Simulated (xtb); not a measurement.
**GFN0-xTB run of CH6BGaO (SMILES CB[O][GaH2])**

What is the vertical singlet–triplet gap of CH6BGaO at GFN0-xTB? 

Program for the calculation: xtb 6.7.1.

15 further runs of the same task are left out: 15 set aside as unsound or not needed.

**1. The system as given**

CH6BGaO has 10 atoms, charge 0, and is taken as a singlet. SMILES: `CB[O][GaH2]`. The shape comes from GFN2-xTB, which is rough for such elements, and wasn't checked as a minimum. This is one conformer, not always the lowest.

Bond lengths: C1–B2 1.587 Å, B2–O3 1.340 Å, O3–Ga4 1.717 Å, C1–H5 1.089 Å, C1–H6 1.087 Å, C1–H7 1.088 Å, B2–H8 1.180 Å, Ga4–H9 1.545 Å, Ga4–H10 1.546 Å. Some angles: C1–B2–O3 120.5°, B2–O3–Ga4 172.9°, C1–B2–H8 120.5°, O3–B2–H8 119.0°, B2–C1–H5 112.3°, B2–C1–H6 110.9°, B2–C1–H7 110.8°, O3–Ga4–H9 116.2°, O3–Ga4–H10 116.4°, H5–C1–H6 108.1°.

**2. Energy and forces at GFN0-xTB**

Input file .CHRG:

```
0
```

Input file .UHF:

```
0
```

Input file in.coord:

```
$coord angs
    -1.3904100    -0.3899100    -0.9276200  C
    -0.2537100    -0.9310300     0.0378300  B
     0.6787500    -0.1004500     0.5250900  O
     1.7770300     1.1159300     1.0361100  Ga
    -1.2903300     0.6761900    -1.1278900  H
    -1.3745300    -0.9156300    -1.8792100  H
    -2.3754500    -0.5618800    -0.4991500  H
    -0.2165100    -2.0721200     0.3380100  H
     1.4533700     1.8049700     2.3808600  H
     2.9918000     1.3739400     0.1159700  H
$end
```

Launch:

```sh
$ xtb in.coord --json --gfn0 --grad --parallel 1 > run.log 2> xtb.err
```

Standard output:

```text
* xtb version 6.7.1
[...]
[WARNING] Please study the warnings concerning your input carefully
-1- prog_main_parseArguments: The use of '--gfn0' is discouraged, please use '--gfn 0' next time
########################################################################
[...]
          :  # basis functions                  34          :
[...]
          :  # electrons                        22          :
[...]
 Zeroth order Hamiltonian       ...        0 min,  0.000 sec ( 11.502%)
[...]
         ::                     SUMMARY                     ::
         :::::::::::::::::::::::::::::::::::::::::::::::::::::
         :: total energy             -11.354656529176 Eh    ::
         :: gradient norm              0.029878362615 Eh/a0 ::
         :: HOMO-LUMO gap              5.304870250777 eV    ::
         ::.................................................::
         :: H0 energy                -11.392350677048 Eh    ::
         :: repulsion energy           0.114190172925 Eh    ::
         :: electrostat energy        -0.053563233449 Eh    ::
         :: -> Gsolv                   0.000000000000 Eh    ::
         ::    -> Gsasa                0.000000000000 Eh    ::
         ::    -> Gshift               0.000000000000 Eh    ::
         :: dispersion energy         -0.002014291697 Eh    ::
         :: short-range corr.         -0.020918499906 Eh    ::
         :: add. restraining           0.000000000000 Eh    ::
         :: total charge              -0.000000000000 e     ::
         :::::::::::::::::::::::::::::::::::::::::::::::::::::
[...]
        11        2.0000           -0.4190851             -11.4039 (HOMO)
        12                         -0.2241347              -6.0990 (LUMO)
[...]
     #   Z          covCN         q      C6AA      α(0)
     1   6 C        3.672    -0.322    30.720     8.033
     2   5 B        2.633     0.035    36.011     9.853
     3   8 O        1.546    -0.447    21.701     6.296
     4  31 Ga       2.584     0.526   239.870    33.916
     5   1 H        0.925     0.108     1.714     2.047
     6   1 H        0.925     0.095     1.832     2.117
     7   1 H        0.925     0.095     1.831     2.116
     8   1 H        0.935     0.061     2.188     2.313
     9   1 H        0.907    -0.076     4.785     3.422
    10   1 H        0.907    -0.076     4.789     3.423
[...]
     #   Z sym  total        # sym  WBO       # sym  WBO       # sym  WBO
 ---------------------------------------------------------------------------
     1   6 C    3.880 --     5 H    0.977     6 H    0.973     7 H    0.972
                             2 B    0.932
     2   5 B    3.069 --     3 O    1.216     1 C    0.932     8 H    0.876
     3   8 O    2.051 --     2 B    1.216     4 Ga   0.760
     4  31 Ga   2.504 --    10 H    0.850     9 H    0.850     3 O    0.760
     5   1 H    0.988 --     1 C    0.977
     6   1 H    0.985 --     1 C    0.973
     7   1 H    0.985 --     1 C    0.972
     8   1 H    0.903 --     2 B    0.876
     9   1 H    0.878 --     4 Ga   0.850
    10   1 H    0.878 --     4 Ga   0.850
 ---------------------------------------------------------------------------
[...]
          | TOTAL ENERGY              -11.354656529176 Eh   |
          | GRADIENT NORM               0.029878362615 Eh/α |
          | HOMO-LUMO GAP               5.304870250777 eV   |
           -------------------------------------------------
[...]
```

Standard error:

```text
normal termination of xtb
```

Wall time 0.03 s (1 thread of Intel Xeon Platinum 8488C (Sapphire Rapids), shared host).

**3. The triplet**

.CHRG is that of step 2.

Input file .UHF:

```
2
```

Input file mol.xyz:

```xyz
10

C     -1.39041000    -0.38991000    -0.92762000
B     -0.25371000    -0.93103000     0.03783000
O      0.67875000    -0.10045000     0.52509000
Ga     1.77703000     1.11593000     1.03611000
H     -1.29033000     0.67619000    -1.12789000
H     -1.37453000    -0.91563000    -1.87921000
H     -2.37545000    -0.56188000    -0.49915000
H     -0.21651000    -2.07212000     0.33801000
H      1.45337000     1.80497000     2.38086000
H      2.99180000     1.37394000     0.11597000
```

Launch:

```sh
$ xtb mol.xyz --grad --gfn 0 > out.txt
```

Standard output (excerpt; [...] marks lines left out):

```text
* xtb version 6.7.1
[...]
          :  # basis functions                  34          :
[...]
          :  # electrons                        22          :
[...]
 Zeroth order Hamiltonian       ...        0 min,  0.000 sec ( 11.481%)
[...]
         ::                     SUMMARY                     ::
         :::::::::::::::::::::::::::::::::::::::::::::::::::::
         :: total energy             -11.159828102356 Eh    ::
         :: gradient norm              0.112328078059 Eh/a0 ::
         :: HOMO-LUMO gap              0.140305650868 eV    ::
         ::.................................................::
         :: H0 energy                -11.197522250229 Eh    ::
         :: repulsion energy           0.114190172925 Eh    ::
         :: electrostat energy        -0.053563233449 Eh    ::
         :: -> Gsolv                   0.000000000000 Eh    ::
         ::    -> Gsasa                0.000000000000 Eh    ::
         ::    -> Gshift               0.000000000000 Eh    ::
         :: dispersion energy         -0.002014291697 Eh    ::
         :: short-range corr.         -0.020918499906 Eh    ::
         :: add. restraining           0.000000000000 Eh    ::
         :: total charge              -0.000000000000 e     ::
         :::::::::::::::::::::::::::::::::::::::::::::::::::::
[...]
        12        0.9378           -0.2241347              -6.0990 (HOMO)
        13        0.0622           -0.2189786              -5.9587 (LUMO)
[...]
          | TOTAL ENERGY              -11.159828102356 Eh   |
          | GRADIENT NORM               0.112328078059 Eh/α |
          | HOMO-LUMO GAP               0.140305650868 eV   |
           -------------------------------------------------
[...]
```

Standard error:

```text
normal termination of xtb
```

It took 0.03 s on 1 thread of Intel Xeon Platinum 8488C (Sapphire Rapids), shared host.

**4. What came out**

At GFN0-xTB:

| quantity | value |
| --- | --- |
| singlet: total energy | -11.35466 Eh |
| singlet: dipole moment | 1.54 D |
| singlet: HOMO energy | -11.40 eV |
| singlet: LUMO energy | -6.10 eV |
| singlet: HOMO–LUMO gap | 5.30 eV |
| singlet: dispersion energy | -5.29 kJ/mol |
| singlet: largest force on an atom | 0.997 eV/Å |
| singlet: mean polarisability (D4 model) | 73.5 bohr³ |
| triplet: total energy | -11.15983 Eh |
| triplet: dipole moment | 7.99 D |
| triplet: HOMO energy (partly filled) | -6.10 eV |
| triplet: LUMO energy | -5.96 eV |
| triplet: dispersion energy | -5.29 kJ/mol |
| triplet: largest force on an atom | 4.339 eV/Å |
| triplet: mean polarisability (D4 model) | 73.5 bohr³ |
| vertical energy of the triplet above the singlet | 5.302 eV |

The method runs without spin polarisation, so open shells lack the exchange term that lowers high spin: such gaps come out too high and can have the wrong sign. The largest force (singlet) is 1.00 eV/Å: the shape isn't a stationary point for this species at this level. At this shape the triplet lies 5.30 eV (512 kJ/mol) above the singlet.
